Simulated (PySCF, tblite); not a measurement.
# AsFH₄O, a complex of two parts: NMR shifts, interaction energy, infrared bands, spin-spin couplings, core binding energies and electronic excitations, part 3 of 3

tblite 0.8.0 and PySCF 2.14.0. Atoms count from 0, parts from 1.

### Step 8. Core-electron binding energies: SCAN, X2C

Job settings and geometry (Å):

```
{"job": {"kind": "xps", "holes": 4}, "charge": 0, "multiplicity": 1, "parts": [{"atoms": "0-3", "charge": 0, "multiplicity": 1}, {"atoms": "4-6", "charge": 0, "multiplicity": 1}]}
As     0.482599     0.418048     0.705549
F      0.693965     0.939763    -0.975143
H     -1.036251     0.284643     0.593575
H      0.685578    -1.061424     0.401100
O     -0.201837    -0.884018     2.993486
H      0.023709    -0.316929     3.735924
H     -1.135001    -1.088058     3.099048
```

With the program's defaults for keys left out, this is: delta-SCF UKS SCAN, pcX-2 on the ionised atom, pcseg-1 elsewhere, spin-free X2C.

The log of the run:

```text
ground state, core basis on atom 1 (F), 106 functions
  cycle   1  E = -2432.87739087  |g| = 8.63e-01
  cycle   2  E = -2432.47803737  |g| = 1.78e+00
  cycle   3  E = -2432.98784066  |g| = 2.51e-01
  cycle   4  E = -2432.99841183  |g| = 7.72e-02
  cycle   5  E = -2432.99930840  |g| = 1.47e-02
  cycle   6  E = -2432.99935742  |g| = 3.44e-03
  cycle   7  E = -2432.99935963  |g| = 8.73e-04
  cycle   8  E = -2432.99936208  |g| = 1.96e-04
  E(ground) = -2432.90031120 Eh
hole in F 1s of atom 1
  cycle   1  E = -2406.69871886  |g| = 2.59e+00
  cycle   2  E = -2406.46567783  |g| = 2.22e+00
  cycle   3  E = -2407.48866880  |g| = 5.47e-01
  cycle   4  E = -2407.49614003  |g| = 5.16e-01
  cycle   5  E = -2407.60716731  |g| = 7.19e-02
  cycle   6  E = -2407.60926082  |g| = 2.19e-02
  cycle   7  E = -2407.60958770  |g| = 3.75e-03
  cycle   8  E = -2407.60959832  |g| = 1.32e-03
  cycle   9  E = -2407.60959998  |g| = 2.98e-04
  E(ion) = -2407.51754912 Eh   <S^2> = 0.7577   hole on atom = 1.000   binding energy = 690.700 eV
ground state, core basis on atom 4 (O), 106 functions
  cycle   1  E = -2432.98233604  |g| = 1.02e-01
  cycle   2  E = -2432.98141968  |g| = 8.59e-02
  cycle   3  E = -2432.98194912  |g| = 6.36e-02
  cycle   4  E = -2432.98265320  |g| = 2.73e-03
  cycle   5  E = -2432.98265497  |g| = 4.13e-04
  E(ground) = -2432.87945096 Eh
hole in O 1s of atom 4
  cycle   1  E = -2412.34079223  |g| = 2.20e+00
  cycle   2  E = -2406.08268919  |g| = 3.64e+00
  cycle   3  E = -2412.23876345  |g| = 1.44e+00
  cycle   4  E = -2413.02517453  |g| = 5.27e-01
  cycle   5  E = -2413.11210434  |g| = 1.36e-01
  cycle   6  E = -2413.11949903  |g| = 4.78e-02
  cycle   7  E = -2413.12063510  |g| = 1.06e-02
  cycle   8  E = -2413.12070564  |g| = 2.17e-03
  cycle   9  E = -2413.12070964  |g| = 5.71e-04
  cycle  10  E = -2413.12070934  |g| = 1.86e-04
  E(ion) = -2413.01953214 Eh   <S^2> = 0.7612   hole on atom = 1.000   binding energy = 540.416 eV

== part 1 alone, relaxed ==
ground state, core basis on atom 1 (F), 82 functions
  cycle   1  E = -2356.50339118  |g| = 6.25e-01
  cycle   2  E = -2356.14715087  |g| = 1.60e+00
  cycle   3  E = -2356.56162253  |g| = 5.01e-02
  cycle   4  E = -2356.56212762  |g| = 2.89e-02
  cycle   5  E = -2356.56233383  |g| = 4.05e-03
  cycle   6  E = -2356.56233458  |g| = 8.45e-04
  cycle   7  E = -2356.56234195  |g| = 3.04e-04
  E(ground) = -2356.45996649 Eh
hole in F 1s of atom 1
  cycle   1  E = -2330.23023074  |g| = 2.59e+00
  cycle   2  E = -2330.16036699  |g| = 2.15e+00
  cycle   3  E = -2331.10956251  |g| = 2.87e-01
  cycle   4  E = -2331.13097657  |g| = 8.10e-02
  cycle   5  E = -2331.13505759  |g| = 2.05e-02
  cycle   6  E = -2331.13536660  |g| = 5.24e-03
  cycle   7  E = -2331.13538364  |g| = 1.58e-03
  cycle   8  E = -2331.13539029  |g| = 5.85e-04
  cycle   9  E = -2331.13539180  |g| = 2.26e-04
  E(ion) = -2331.04007722 Eh   <S^2> = 0.7587   hole on atom = 1.000   binding energy = 691.710 eV

== part 2 alone, relaxed ==
ground state, core basis on atom 0 (O), 55 functions
  cycle   1  E = -76.38062101  |g| = 7.62e-01
  cycle   2  E = -76.18838436  |g| = 1.30e+00
  cycle   3  E = -76.47913318  |g| = 5.08e-02
  cycle   4  E = -76.47942457  |g| = 1.11e-02
  cycle   5  E = -76.47943887  |g| = 2.41e-03
  cycle   6  E = -76.47943965  |g| = 4.24e-05
  E(ground) = -76.47788540 Eh
hole in O 1s of atom 0
  cycle   1  E = -55.87845848  |g| = 2.20e+00
  cycle   2  E = -55.71940154  |g| = 1.99e+00
  cycle   3  E = -56.62588913  |g| = 2.82e-01
  cycle   4  E = -56.64194010  |g| = 1.89e-02
  cycle   5  E = -56.64202440  |g| = 6.96e-03
  cycle   6  E = -56.64204065  |g| = 1.48e-03
  cycle   7  E = -56.64204218  |g| = 3.27e-04
  E(ion) = -56.64207295 Eh   <S^2> = 0.7611   hole on atom = 1.000   binding energy = 539.760 eV
```

It took 20 s on 1 thread of Arm Neoverse N1, shared host; peak memory 0.61 GiB.

Binding energies by hole, beside the orbital energy of the ground state; the difference holds orbital relaxation and, for a density functional, its self-interaction error:

```tsv
hole	stands for	environment	ΔSCF (eV)	−ε (eV)	⟨S²⟩
F1s on F1	F1	fluorine bonded to As	690.70	665.3	0.758
O1s on O4	O4	oxygen bonded to 2 H	540.42	517.7	0.761
```

Against the parts alone, each relaxed by itself:

```tsv
hole	alone (eV)	in the cluster	change (eV)
F1s on F1	691.71	690.70	-1.01
O1s on O4	539.76	540.42	+0.66
```

### Step 9. TDDFT and polarisability: CAM-B3LYP/def2-TZVPD

Job settings and geometry (Å):

```
{"job": {"kind": "uv", "xc": "CAM-B3LYP", "basis": "def2-TZVPD", "nstates": 6, "ntriplets": 2}, "charge": 0, "multiplicity": 1, "parts": [{"atoms": "0-3", "charge": 0, "multiplicity": 1}, {"atoms": "4-6", "charge": 0, "multiplicity": 1}]}
As     0.482599     0.418048     0.705549
F      0.693965     0.939763    -0.975143
H     -1.036251     0.284643     0.593575
H      0.685578    -1.061424     0.401100
O     -0.201837    -0.884018     2.993486
H      0.023709    -0.316929     3.735924
H     -1.135001    -1.088058     3.099048
```

Level: TDDFT CAM-B3LYP/def2-TZVPD, vertical, gas phase, core orbitals frozen in the response.

The log of the run:

```text
coarse grid: 27704 points
cycle   1  E = -2413.3843784706  dE = -7.947e-01  |g| = 9.378e-01  |ddm| = 1.917e+00
cycle   2  E = -2413.2724451948  dE =  1.119e-01  |g| = 1.306e+00  |ddm| = 9.884e-01
cycle   3  E = -2413.5141138489  dE = -2.417e-01  |g| = 1.115e-01  |ddm| = 5.502e-01
cycle   4  E = -2413.5154553261  dE = -1.341e-03  |g| = 4.357e-02  |ddm| = 6.517e-02
cycle   5  E = -2413.5157192700  dE = -2.639e-04  |g| = 1.154e-02  |ddm| = 2.292e-02
cycle   6  E = -2413.5157391082  dE = -1.984e-05  |g| = 3.044e-03  |ddm| = 6.459e-03
cycle   7  E = -2413.5157403610  dE = -1.253e-06  |g| = 4.623e-04  |ddm| = 2.384e-03
final grid: 57376 points
cycle   8  E = -2413.5158155662  dE = -1.489e-07  |g| = 3.954e-04  |ddm| = 1.179e-03
cycle   9  E = -2413.5158155673  dE = -1.080e-09  |g| = 4.485e-04  |ddm| = 4.905e-04
cycle  10  E = -2413.5158155919  dE = -2.458e-08  |g| = 5.020e-05  |ddm| = 2.071e-04
cycle  11  E = -2413.5158155925  dE = -5.693e-10  |g| = 2.313e-05  |ddm| = 4.751e-05
converged SCF energy = -2413.5158155925

Static polarisability (au): isotropic 43.598, principal 40.943 41.667 48.185

Singlet excitations
state   eV       nm        f      main configurations
  1   5.8041    213.6   0.03995   H->L 0.52, H->L+1 0.37
  2   6.4232    193.0   0.09071   H->L+1 0.58, H->L 0.36
  3   7.2400    171.2   0.09730   H->L+2 0.70, H->L+3 0.13
  4   7.4977    165.4   0.04639   H-1->L 0.44, H-1->L+1 0.25, H->L+2 0.10
  5   7.7057    160.9   0.05004   H-2->L 0.54, H->L+4 0.18, H-1->L+1 0.16
  6   7.9236    156.5   0.03030   H->L+4 0.56, H-2->L 0.14, H->L 0.08

Triplet excitations (Tamm-Dancoff, eV): 4.8836 5.7461

== part 1 alone, relaxed ==
coarse grid: 17576 points
cycle   1  E = -2337.0010358973  dE = -7.757e-01  |g| = 7.163e-01  |ddm| = 1.555e+00
cycle   2  E = -2336.9153250174  dE =  8.571e-02  |g| = 1.073e+00  |ddm| = 7.761e-01
cycle   3  E = -2337.0685627740  dE = -1.532e-01  |g| = 9.762e-02  |ddm| = 4.526e-01
cycle   4  E = -2337.0695322275  dE = -9.695e-04  |g| = 2.298e-02  |ddm| = 5.568e-02
cycle   5  E = -2337.0695975829  dE = -6.536e-05  |g| = 2.614e-03  |ddm| = 1.516e-02
cycle   6  E = -2337.0695999714  dE = -2.389e-06  |g| = 5.644e-04  |ddm| = 3.345e-03
final grid: 35424 points
cycle   7  E = -2337.0696564914  dE = -3.310e-07  |g| = 2.315e-04  |ddm| = 1.505e-03
cycle   8  E = -2337.0696565214  dE = -2.991e-08  |g| = 1.729e-04  |ddm| = 4.775e-04
cycle   9  E = -2337.0696565267  dE = -5.313e-09  |g| = 4.520e-05  |ddm| = 1.313e-04
cycle  10  E = -2337.0696565283  dE = -1.664e-09  |g| = 2.042e-05  |ddm| = 1.138e-04
cycle  11  E = -2337.0696565285  dE = -2.124e-10  |g| = 1.111e-05  |ddm| = 4.133e-05
converged SCF energy = -2337.0696565285

Static polarisability (au): isotropic 33.184, principal 31.317 33.741 34.493

Singlet excitations
state   eV       nm        f      main configurations
  1   5.3516    231.7   0.02285   H->L 0.97
  2   7.0302    176.4   0.00633   H-1->L 0.90, H->L+2 0.08
  3   7.0401    176.1   0.14153   H->L+1 0.97
  4   7.4767    165.8   0.13550   H->L+2 0.86
  5   8.9997    137.8   0.17866   H-1->L+1 0.87, H->L+4 0.08
  6   9.0056    137.7   0.01344   H-2->L 0.62, H->L+3 0.14

Triplet excitations (Tamm-Dancoff, eV): 4.3556 5.8343

== part 2 alone, relaxed ==
coarse grid: 2328 points
cycle   1  E = -76.3645939261  dE = -3.865e-02  |g| = 6.484e-01  |ddm| = 9.012e-01
cycle   2  E = -76.3149413506  dE =  4.965e-02  |g| = 8.623e-01  |ddm| = 6.292e-01
cycle   3  E = -76.4396929863  dE = -1.248e-01  |g| = 2.857e-02  |ddm| = 3.359e-01
cycle   4  E = -76.4398240104  dE = -1.310e-04  |g| = 4.223e-03  |ddm| = 1.454e-02
cycle   5  E = -76.4398273136  dE = -3.303e-06  |g| = 8.291e-04  |ddm| = 3.182e-03
final grid: 21952 points
cycle   6  E = -76.4386825918  dE = -1.332e-05  |g| = 1.326e-03  |ddm| = 9.855e-03
cycle   7  E = -76.4386826979  dE = -1.061e-07  |g| = 1.205e-03  |ddm| = 1.067e-03
cycle   8  E = -76.4386829131  dE = -2.152e-07  |g| = 2.590e-04  |ddm| = 5.557e-04
cycle   9  E = -76.4386829263  dE = -1.321e-08  |g| = 3.423e-05  |ddm| = 1.189e-04
cycle  10  E = -76.4386829267  dE = -3.742e-10  |g| = 4.074e-06  |ddm| = 3.311e-05
converged SCF energy = -76.4386829267

Static polarisability (au): isotropic 9.673, principal 9.412 9.577 10.031

Singlet excitations
state   eV       nm        f      main configurations
  1   7.3226    169.3   0.04809   H->L 0.98
  2   9.0160    137.5   0.00000   H->L+1 0.93
  3   9.4567    131.1   0.08851   H-1->L 0.90
  4   9.9970    124.0   0.00624   H->L+3 0.97
  5  10.3266    120.1   0.00588   H->L+2 0.89
  6  11.1696    111.0   0.01240   H-1->L+1 0.96

Triplet excitations (Tamm-Dancoff, eV): 6.8698 8.8157
```

Wall time 28 s (1 thread of Arm Neoverse N1, shared host); peak memory 0.98 GiB.

The orbitals next to the gap, with their largest atomic shares:

```tsv
orbital	eV	atoms
HOMO−3	-12.71	F1 73 %, As0 12 %, O4 11 %
HOMO−2	-11.63	O4 73 %, F1 10 %, As0 5 %
HOMO−1	-10.84	As0 31 %, F1 30 %, H2 18 %
HOMO	-8.91	As0 58 %, F1 18 %, H3 10 %
LUMO	-0.02	O4 41 %, H6 15 %, H5 15 %
LUMO+1	0.70	As0 57 %, F1 14 %, H2 12 %
LUMO+2	1.47	As0 51 %, O4 15 %, H2 12 %
```

With each of the 6 states as a Gaussian band of 0.4 eV half-width at 1/e, the curve within the window shown has maxima at 194 nm (ε 3,900), 167 nm (ε 6,500) L/(mol cm). Beyond the last state computed it falls off for lack of states. The curve at chosen wavelengths:

(nm, ε (L/mol/cm)): (151, 1157), (154, 2310), (158, 4137), (161, 5341), (165, 6350), (168, 6475), (172, 5665), (175, 4562), (179, 3233), (182, 2807), (186, 3054), (189, 3507), (193, 3877), (196, 3796), (200, 3331), (203, 2912), (207, 2460), (210, 2218), (214, 1942), (217, 1714), (221, 1360), (224, 1077), (228, 727), (231, 509), (235, 294), (238, 185)

Further results of this job:

```tsv
property	computed
dipole moment (D)	4.60
polarisability (Å³)	6.46
HOMO–LUMO gap (eV)	8.89
−ε(HOMO) (eV)	8.91
```

Against the parts alone, each relaxed by itself:

```tsv
part	S1 alone (eV)	f	α alone (Å³)
1	5.35	0.023	4.92
2	7.32	0.048	1.43
```

### Step 10. What came out

What follows sums up all 3 parts.

```
                                               quantity                                                                   value
                              binding energy (GFN2-xTB)                                                          -9.35 kcal/mol
                                            point group                                                                      C1
                   rotational constants (main isotopes)                                                   68.55, 2.59, 2.57 GHz
              shieldings of H, As, F, O (PBE0/pcSseg-2)  H3 24.6, H2 24.8, H6 30.6, H5 30.7, As0 1175.1, F1 466.2, O4 321.6 ppm
                        largest proton shift on binding                                                           H2, -0.64 ppm
             interaction energy, CCSD(T) limit estimate                                                          -5.10 kcal/mol
                                        MP2/aug-cc-pVQZ                                                          -5.19 kcal/mol
                                          T1 diagnostic                                                                  0.0121
strongest single infrared mode (PBE0-D3(BJ)/def2-TZVPD)                                                                257 cm⁻¹
   largest coupling of the table (B3LYP/pcSseg-1+pcJ-1)                                                 1J(O,H) O4–H5, -77.1 Hz
                       F1s binding energies, SCAN/pcX-2                                                            F1 690.70 eV
                       O1s binding energies, SCAN/pcX-2                                                            O4 540.42 eV
                  lowest singlet (CAM-B3LYP/def2-TZVPD)                                             5.80 eV (214 nm), f = 0.040
               brightest single state of those computed                                             state 3, 7.24 eV, f = 0.097
                                         lowest triplet                                                                 4.88 eV
```

In the structure that the search hands on, at its xTB geometry, the leading contact, judged by the atoms' radii, is As0···O4 (pnictogen bond, 2.69 Å). A later relaxation moves these distances. The start of the PBE0/def2-TZVPD relaxation was shaken at random by about 0.01 Å, so part of the energy gained, and of the first lengths quoted, undoes that. Relaxing lowered the energy by 0.099 eV in 11 steps; the close pair that moved most is As0–H3, from 1.463 to 1.524 Å. At PBE0/pcSseg-2: Shielding is most anisotropic at As0 (span 1330 ppm, paramagnetic term -1698 ppm). On binding (GIAO PBE0/pcSseg-2 NMR shielding, non-relativistic, gas phase), H2 moves most among the protons, 0.64 ppm upfield. No mode is imaginary at PBE0-D3(BJ)/def2-TZVPD; the softest lies at 76 cm⁻¹. Spin-orbit coupling is left out, which matters for shieldings and couplings at and beside the heavy atoms.
